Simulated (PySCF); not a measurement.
# C₂H₈BOP: core binding energies at several levels of theory, part 3 of 4

PySCF 2.14.0. Atoms count from 0.

### 7 X-ray photoelectron lines: HF, X2C

What the job is given:

```
{"job": {"kind": "xps", "xc": "HF"}, "charge": 0, "multiplicity": 1}
C      2.749521     0.522989     0.081191
C      1.644480    -0.229925     0.085101
O      0.438309     0.217875    -0.282600
B     -0.690029    -0.678188    -0.236934
P     -2.215892     0.366446    -0.946687
H      2.716459     1.569724    -0.230043
H      3.701429     0.093589     0.393580
H      1.684875    -1.282979     0.400763
H     -1.119319    -0.988131     0.873299
H     -0.684999    -1.626823    -1.019807
H     -2.634305     1.538566    -0.270423
H     -3.420174    -0.372127    -0.974711
H     -2.164356     0.852044    -2.275931
```

Level: delta-SCF UKS HF, pcX-2 on the ionised atom, pcseg-1 elsewhere, spin-free X2C.

The program printed:

```text
ground state, core basis on atom 0 (C), 145 functions
  cycle   1  E = -521.32625133  |g| = 5.45e-01
  cycle   2  E = -521.40506800  |g| = 2.64e-01
  cycle   3  E = -521.41943046  |g| = 8.02e-02
  cycle   4  E = -521.42130482  |g| = 1.43e-02
  cycle   5  E = -521.42139148  |g| = 5.28e-03
  cycle   6  E = -521.42140183  |g| = 1.31e-03
  cycle   7  E = -521.42140318  |g| = 4.43e-04
  E(ground) = -521.42140318 Eh
hole in C 1s of atom 0
  cycle   1  E = -510.22939298  |g| = 1.49e+00
  cycle   2  E = -510.57248718  |g| = 8.28e-01
  cycle   3  E = -510.79445978  |g| = 1.21e-01
  cycle   4  E = -510.80136967  |g| = 4.42e-02
  cycle   5  E = -510.80255225  |g| = 2.07e-02
  cycle   6  E = -510.80338067  |g| = 1.22e-02
  cycle   7  E = -510.80376012  |g| = 7.17e-03
  cycle   8  E = -510.80396712  |g| = 4.40e-03
  cycle   9  E = -510.80406411  |g| = 1.62e-03
  cycle  10  E = -510.80407612  |g| = 7.09e-04
  cycle  11  E = -510.80407780  |g| = 3.28e-04
  E(ion) = -510.80407780 Eh   <S^2> = 0.8202   hole on atom = 1.000   binding energy = 288.912 eV
ground state, core basis on atom 1 (C), 145 functions
  cycle   1  E = -521.42438123  |g| = 2.89e-02
  cycle   2  E = -521.42446882  |g| = 6.70e-03
  cycle   3  E = -521.42447744  |g| = 3.33e-03
  cycle   4  E = -521.42447991  |g| = 3.45e-04
  E(ground) = -521.42447991 Eh
hole in C 1s of atom 1
  cycle   1  E = -510.14746667  |g| = 1.49e+00
  cycle   2  E = -510.43464526  |g| = 9.13e-01
  cycle   3  E = -510.70320423  |g| = 1.42e-01
  cycle   4  E = -510.71314768  |g| = 3.95e-02
  cycle   5  E = -510.71488194  |g| = 2.62e-02
  cycle   6  E = -510.71712691  |g| = 2.22e-02
  cycle   7  E = -510.71962650  |g| = 2.07e-02
  cycle   8  E = -510.72269159  |g| = 1.78e-02
  cycle   9  E = -510.72593467  |g| = 1.32e-02
  cycle  10  E = -510.72609835  |g| = 6.44e-03
  cycle  11  E = -510.72635807  |g| = 1.36e-03
  cycle  12  E = -510.72635193  |g| = 1.54e-03
  cycle  13  E = -510.72636261  |g| = 4.37e-04
  E(ion) = -510.72636261 Eh   <S^2> = 1.1784   hole on atom = 1.000   binding energy = 291.111 eV
ground state, core basis on atom 2 (O), 145 functions
  cycle   1  E = -521.45288211  |g| = 3.68e-02
  cycle   2  E = -521.45299951  |g| = 8.34e-03
  cycle   3  E = -521.45301036  |g| = 5.02e-03
  cycle   4  E = -521.45301466  |g| = 5.82e-04
  cycle   5  E = -521.45301483  |g| = 2.17e-04
  E(ground) = -521.45301483 Eh
hole in O 1s of atom 2
  cycle   1  E = -500.90260705  |g| = 2.21e+00
  cycle   2  E = -501.42056692  |g| = 1.17e+00
  cycle   3  E = -501.72373730  |g| = 1.12e-01
  cycle   4  E = -501.72784646  |g| = 2.69e-02
  cycle   5  E = -501.72827462  |g| = 1.30e-02
  cycle   6  E = -501.72846269  |g| = 5.41e-03
  cycle   7  E = -501.72849700  |g| = 1.88e-03
  cycle   8  E = -501.72850463  |g| = 1.31e-03
  cycle   9  E = -501.72851093  |g| = 1.25e-03
  cycle  10  E = -501.72851659  |g| = 1.25e-03
[... 30 cycles left out ...]
  cycle  41  E = -501.72868752  |g| = 3.93e-03
  cycle  42  E = -501.72838401  |g| = 1.15e-03
  cycle  43  E = -501.72827575  |g| = 1.18e-03
  cycle  44  E = -501.72847933  |g| = 1.35e-03
  cycle  45  E = -501.72852876  |g| = 1.28e-03
  cycle  46  E = -501.72872794  |g| = 1.71e-03
  cycle  47  E = -501.72874852  |g| = 3.16e-03
  cycle  48  E = -501.72877375  |g| = 3.18e-03
  cycle  49  E = -501.72877122  |g| = 2.46e-03
  cycle  50  E = -501.72878025  |g| = 2.56e-03
hole again with damping 0.5
  cycle   1  E = -500.90260705  |g| = 2.21e+00
  cycle   2  E = -501.42056692  |g| = 1.17e+00
  cycle   3  E = -501.71367664  |g| = 2.37e-01
  cycle   4  E = -501.72662182  |g| = 6.08e-02
  cycle   5  E = -501.72765534  |g| = 3.03e-02
  cycle   6  E = -501.72822753  |g| = 1.50e-02
  cycle   7  E = -501.72842863  |g| = 7.15e-03
  cycle   8  E = -501.72849715  |g| = 1.86e-03
  cycle   9  E = -501.72850506  |g| = 1.39e-03
  cycle  10  E = -501.72850954  |g| = 1.26e-03
[... 60 cycles left out ...]
  cycle  71  E = -501.72808005  |g| = 2.65e-03
  cycle  72  E = -501.72794182  |g| = 3.64e-03
  cycle  73  E = -501.72747185  |g| = 6.69e-03
  cycle  74  E = -501.72749051  |g| = 6.47e-03
  cycle  75  E = -501.72817225  |g| = 2.25e-03
  cycle  76  E = -501.72813512  |g| = 2.44e-03
  cycle  77  E = -501.72837597  |g| = 1.71e-03
  cycle  78  E = -501.72783933  |g| = 4.37e-03
  cycle  79  E = -501.72790861  |g| = 3.89e-03
  cycle  80  E = -501.72692194  |g| = 9.99e-03
hole again, all orbitals by overlap
  cycle   1  E = -500.90260705  |g| = 2.21e+00
  cycle   2  E = -501.42056692  |g| = 1.17e+00
  cycle   3  E = -501.71367664  |g| = 2.37e-01
  cycle   4  E = -501.72662182  |g| = 6.08e-02
  cycle   5  E = -501.72765534  |g| = 3.03e-02
  cycle   6  E = -501.72822753  |g| = 1.50e-02
  cycle   7  E = -501.72842863  |g| = 7.15e-03
  cycle   8  E = -501.72849715  |g| = 1.86e-03
  cycle   9  E = -501.72850506  |g| = 1.39e-03
  cycle  10  E = -501.72850954  |g| = 1.26e-03
[... 60 cycles left out ...]
  cycle  71  E = -501.72808005  |g| = 2.65e-03
  cycle  72  E = -501.72794182  |g| = 3.64e-03
  cycle  73  E = -501.72747185  |g| = 6.69e-03
  cycle  74  E = -501.72749051  |g| = 6.47e-03
  cycle  75  E = -501.72817225  |g| = 2.25e-03
  cycle  76  E = -501.72813512  |g| = 2.44e-03
  cycle  77  E = -501.72837597  |g| = 1.71e-03
  cycle  78  E = -501.72783933  |g| = 4.37e-03
  cycle  79  E = -501.72790861  |g| = 3.89e-03
  cycle  80  E = -501.72692194  |g| = 9.99e-03
  E(ion) = -501.72692194 Eh   <S^2> = 0.7722   hole on atom = 1.000   binding energy = 536.774 eV
ground state, core basis on atom 3 (B), 145 functions
  cycle   1  E = -521.41600216  |g| = 4.19e-02
  cycle   2  E = -521.41621637  |g| = 2.36e-02
  cycle   3  E = -521.41631450  |g| = 3.69e-03
  cycle   4  E = -521.41631829  |g| = 6.74e-04
  cycle   5  E = -521.41631853  |g| = 2.92e-04
  E(ground) = -521.41631853 Eh
hole in B 1s of atom 3
  cycle   1  E = -513.82359622  |g| = 1.16e+00
  cycle   2  E = -514.12934411  |g| = 5.12e-01
  cycle   3  E = -514.23876191  |g| = 9.69e-02
  cycle   4  E = -514.24346725  |g| = 2.24e-02
  cycle   5  E = -514.24393991  |g| = 1.38e-02
  cycle   6  E = -514.24428925  |g| = 8.74e-03
  cycle   7  E = -514.24451645  |g| = 3.98e-03
  cycle   8  E = -514.24456780  |g| = 1.51e-03
  cycle   9  E = -514.24457266  |g| = 6.00e-04
  cycle  10  E = -514.24457358  |g| = 3.47e-04
  E(ion) = -514.24457358 Eh   <S^2> = 0.7899   hole on atom = 1.000   binding energy = 195.153 eV
ground state, core basis on atom 4 (P), 156 functions
  cycle   1  E = -521.51693310  |g| = 8.42e-02
  cycle   2  E = -521.51712909  |g| = 7.62e-03
  cycle   3  E = -521.51714044  |g| = 2.51e-03
  cycle   4  E = -521.51714213  |g| = 1.06e-03
  cycle   5  E = -521.51714255  |g| = 3.27e-04
  E(ground) = -521.51714255 Eh
hole in P 1s of atom 4
  cycle   1  E = -441.28513606  |g| = 4.68e+00
  cycle   2  E = -442.27081628  |g| = 1.06e+00
  cycle   3  E = -442.38549017  |g| = 9.94e-02
  cycle   4  E = -442.38831462  |g| = 1.80e-02
  cycle   5  E = -442.38851942  |g| = 6.72e-03
  cycle   6  E = -442.38857007  |g| = 3.36e-03
  cycle   7  E = -442.38858991  |g| = 1.87e-03
  cycle   8  E = -442.38859821  |g| = 9.59e-04
  cycle   9  E = -442.38860065  |g| = 4.62e-04
  E(ion) = -442.38860065 Eh   <S^2> = 0.7548   hole on atom = 1.000   binding energy = 2153.197 eV
hole in P 2p of atom 4
  cycle   1  E = -516.06919635  |g| = 1.34e+00
  cycle   2  E = -516.38993157  |g| = 4.59e-01
  cycle   3  E = -516.42989799  |g| = 2.99e-02
  cycle   4  E = -516.43052279  |g| = 1.12e-02
  cycle   5  E = -516.43066195  |g| = 6.02e-03
  cycle   6  E = -516.43071411  |g| = 2.93e-03
  cycle   7  E = -516.43073056  |g| = 1.59e-03
  cycle   8  E = -516.43073676  |g| = 8.23e-04
  cycle   9  E = -516.43073850  |g| = 3.33e-04
  E(ion) = -516.43073850 Eh   <S^2> = 0.7591   hole on atom = 1.002   binding energy = 138.408 eV
  2p3/2 = 138.143 eV   2p1/2 = 138.996 eV
```

Run time: 67 s. Hardware: 1 thread of Arm Neoverse V1, shared host; peak memory 0.6 GiB.

**What went wrong.** The run did not converge. Numbers from the part that failed are no properties of the molecule.

### 8 Core holes by ΔSCF: SCAN, X2C

Settings changed since step 7:

```diff
@@ -1,2 +1,2 @@
-{"job": {"kind": "xps", "xc": "HF"}, "charge": 0, "multiplicity": 1}
+{"job": {"kind": "xps", "basis": "pcX-1"}, "charge": 0, "multiplicity": 1}
 C      2.749521     0.522989     0.081191
```

With the program's defaults for keys left out, this is: delta-SCF UKS SCAN, pcX-1 on the ionised atom, pcseg-1 elsewhere, spin-free X2C.

The program printed:

```text
ground state, core basis on atom 0 (C), 124 functions
  cycle   1  E = -523.02833001  |g| = 6.23e-01
  cycle   2  E = -522.84600093  |g| = 1.12e+00
  cycle   3  E = -523.11374471  |g| = 2.17e-01
  cycle   4  E = -523.12370815  |g| = 7.23e-02
  cycle   5  E = -523.12465728  |g| = 3.84e-02
  cycle   6  E = -523.12509344  |g| = 5.06e-03
  cycle   7  E = -523.12510031  |g| = 9.45e-04
  cycle   8  E = -523.12509955  |g| = 3.17e-04
  E(ground) = -523.15581274 Eh
hole in C 1s of atom 0
  cycle   1  E = -511.92845671  |g| = 1.50e+00
  cycle   2  E = -511.07829678  |g| = 1.87e+00
  cycle   3  E = -512.33950010  |g| = 6.09e-01
  cycle   4  E = -512.41778983  |g| = 4.59e-01
  cycle   5  E = -512.50043486  |g| = 6.58e-02
  cycle   6  E = -512.50191895  |g| = 2.50e-02
  cycle   7  E = -512.50232630  |g| = 4.49e-03
  cycle   8  E = -512.50234528  |g| = 1.82e-03
  cycle   9  E = -512.50234776  |g| = 1.23e-03
  cycle  10  E = -512.50234982  |g| = 6.01e-04
  cycle  11  E = -512.50234995  |g| = 1.81e-04
  E(ion) = -512.53259399 Eh   <S^2> = 0.7755   hole on atom = 1.000   binding energy = 289.073 eV
ground state, core basis on atom 1 (C), 124 functions
  cycle   1  E = -523.12427920  |g| = 5.42e-02
  cycle   2  E = -523.12141754  |g| = 1.14e-01
  cycle   3  E = -523.12494547  |g| = 1.26e-02
  cycle   4  E = -523.12497356  |g| = 7.17e-03
  cycle   5  E = -523.12498217  |g| = 9.15e-04
  cycle   6  E = -523.12498335  |g| = 2.44e-04
  E(ground) = -523.15556434 Eh
hole in C 1s of atom 1
  cycle   1  E = -511.85027036  |g| = 1.50e+00
  cycle   2  E = -510.82513252  |g| = 2.03e+00
  cycle   3  E = -512.27942487  |g| = 5.29e-01
  cycle   4  E = -512.29549551  |g| = 4.67e-01
  cycle   5  E = -512.40906550  |g| = 1.30e-01
  cycle   6  E = -512.41590815  |g| = 3.65e-02
  cycle   7  E = -512.41680919  |g| = 1.21e-02
  cycle   8  E = -512.41712015  |g| = 8.98e-03
  cycle   9  E = -512.41736378  |g| = 6.22e-03
  cycle  10  E = -512.41750079  |g| = 3.02e-03
  cycle  11  E = -512.41751260  |g| = 1.04e-03
  cycle  12  E = -512.41751494  |g| = 5.22e-04
  cycle  13  E = -512.41751453  |g| = 1.19e-04
  E(ion) = -512.44716166 Eh   <S^2> = 0.8624   hole on atom = 1.000   binding energy = 291.390 eV
ground state, core basis on atom 2 (O), 124 functions
  cycle   1  E = -523.12666278  |g| = 4.04e-02
  cycle   2  E = -523.12569368  |g| = 6.83e-02
  cycle   3  E = -523.12692453  |g| = 1.48e-02
  cycle   4  E = -523.12697155  |g| = 8.44e-03
  cycle   5  E = -523.12698253  |g| = 1.66e-03
  cycle   6  E = -523.12698515  |g| = 2.35e-04
  E(ground) = -523.15506209 Eh
hole in O 1s of atom 2
  cycle   1  E = -502.54165506  |g| = 2.23e+00
  cycle   2  E = -501.83701004  |g| = 2.29e+00
  cycle   3  E = -503.16563325  |g| = 6.38e-01
  cycle   4  E = -503.21584832  |g| = 5.11e-01
  cycle   5  E = -503.36490627  |g| = 6.96e-02
  cycle   6  E = -503.36675335  |g| = 2.17e-02
  cycle   7  E = -503.36699820  |g| = 5.72e-03
  cycle   8  E = -503.36702051  |g| = 1.84e-03
  cycle   9  E = -503.36702566  |g| = 1.30e-03
  cycle  10  E = -503.36703051  |g| = 1.13e-03
  cycle  11  E = -503.36704184  |g| = 8.86e-04
  cycle  12  E = -503.36705178  |g| = 4.95e-04
  E(ion) = -503.39638366 Eh   <S^2> = 0.7646   hole on atom = 1.000   binding energy = 537.661 eV
ground state, core basis on atom 3 (B), 124 functions
  cycle   1  E = -523.12280923  |g| = 2.81e-02
  cycle   2  E = -523.12272696  |g| = 2.91e-02
  cycle   3  E = -523.12288969  |g| = 9.74e-03
  cycle   4  E = -523.12290425  |g| = 4.14e-03
  cycle   5  E = -523.12290807  |g| = 1.08e-03
  cycle   6  E = -523.12290672  |g| = 3.24e-04
  E(ground) = -523.15511251 Eh
hole in B 1s of atom 3
  cycle   1  E = -515.52757356  |g| = 1.18e+00
  cycle   2  E = -513.38172475  |g| = 2.02e+00
  cycle   3  E = -515.74954454  |g| = 5.70e-01
  cycle   4  E = -515.92206873  |g| = 2.11e-01
  cycle   5  E = -515.93990915  |g| = 1.16e-01
  cycle   6  E = -515.94403403  |g| = 6.45e-02
  cycle   7  E = -515.94604286  |g| = 1.23e-02
  cycle   8  E = -515.94610423  |g| = 7.84e-03
  cycle   9  E = -515.94613519  |g| = 1.92e-03
  cycle  10  E = -515.94613659  |g| = 5.65e-04
  cycle  11  E = -515.94613798  |g| = 2.90e-04
  E(ion) = -515.97918811 Eh   <S^2> = 0.7711   hole on atom = 1.000   binding energy = 195.267 eV
ground state, core basis on atom 4 (P), 136 functions
  cycle   1  E = -523.24012645  |g| = 2.12e-01
  cycle   2  E = -523.24019202  |g| = 2.65e-02
  cycle   3  E = -523.24018799  |g| = 2.87e-02
  cycle   4  E = -523.24041647  |g| = 2.36e-03
  cycle   5  E = -523.24041592  |g| = 1.28e-03
  cycle   6  E = -523.24041854  |g| = 2.46e-04
  E(ground) = -523.24045901 Eh
hole in P 1s of atom 4
  cycle   1  E = -443.01409322  |g| = 4.71e+00
  cycle   2  E = -438.79738695  |g| = 2.82e+00
  cycle   3  E = -416.53815782  |g| = 4.12e+00
  cycle   4  E = -443.84572300  |g| = 6.72e-01
  cycle   5  E = -444.07905037  |g| = 3.58e-01
  cycle   6  E = -444.11958769  |g| = 2.57e-01
  cycle   7  E = -444.14116108  |g| = 1.25e-01
  cycle   8  E = -444.14857202  |g| = 3.95e-02
  cycle   9  E = -444.14945893  |g| = 1.09e-02
  cycle  10  E = -444.14950843  |g| = 3.24e-03
  cycle  11  E = -444.14951835  |g| = 1.12e-03
  cycle  12  E = -444.14951902  |g| = 2.88e-04
  E(ion) = -444.15124595 Eh   <S^2> = 0.7523   hole on atom = 1.000   binding energy = 2152.127 eV
hole in P 2p of atom 4
  cycle   1  E = -517.74831478  |g| = 1.38e+00
  cycle   2  E = -515.70248088  |g| = 1.87e+00
  cycle   3  E = -517.79838278  |g| = 6.98e-01
  cycle   4  E = -518.10930650  |g| = 1.34e-01
  cycle   5  E = -518.11547178  |g| = 1.38e-01
  cycle   6  E = -518.12414963  |g| = 6.30e-02
  cycle   7  E = -518.12605699  |g| = 1.60e-02
  cycle   8  E = -518.12621790  |g| = 4.34e-03
  cycle   9  E = -518.12623007  |g| = 1.60e-03
  cycle  10  E = -518.12623129  |g| = 7.88e-04
  cycle  11  E = -518.12623260  |g| = 4.02e-04
  E(ion) = -518.13688818 Eh   <S^2> = 0.7533   hole on atom = 1.002   binding energy = 138.875 eV
  2p3/2 = 138.657 eV   2p1/2 = 139.545 eV
```

Wall time 30 s (1 thread of Arm Neoverse V1, shared host); peak memory 0.46 GiB.

Binding energies by hole, beside the orbital energy of the ground state; the difference holds orbital relaxation and, for a density functional, its self-interaction error:

| hole | stands for | environment | ΔSCF (eV; 2p as the shell's mean) | −ε (eV) | ⟨S²⟩ |
| --- | --- | --- | --- | --- | --- |
| C1s on C0 | C0 | β carbon of an enol-ether or enamine type C=C | 289.07 | 272.3 | 0.775 |
| C1s on C1 | C1 | alkene carbon bearing oxygen | 291.39 (doubtful) | 274.4 | 0.862 |
| O1s on O2 | O2 | oxygen bonded to C, B | 537.66 | 516.1 | 0.765 |
| B1s on B3 | B3 | boron bonded to O, P, 2 H | 195.27 | 179.7 | 0.771 |
| P1s on P4 | P4 | phosphorus bonded to B, 3 H | 2152.13 | 2094.6 | 0.752 |
| P2p on P4 | P4 | phosphorus bonded to B, 3 H | 138.95 | 127.6 | 0.753 |

Doubtful: the ion did not converge, its hole moved, or its ⟨S²⟩ is well above 0.75.

With the spin-orbit splitting: P4 2p3/2 138.66, 2p1/2 139.54 eV. The table gives each 2p level as the mean over the whole 2p shell (two parts 2p3/2, one part 2p1/2), which differs a little from the single hole in the log.

(Continued in part 4 of 4.)
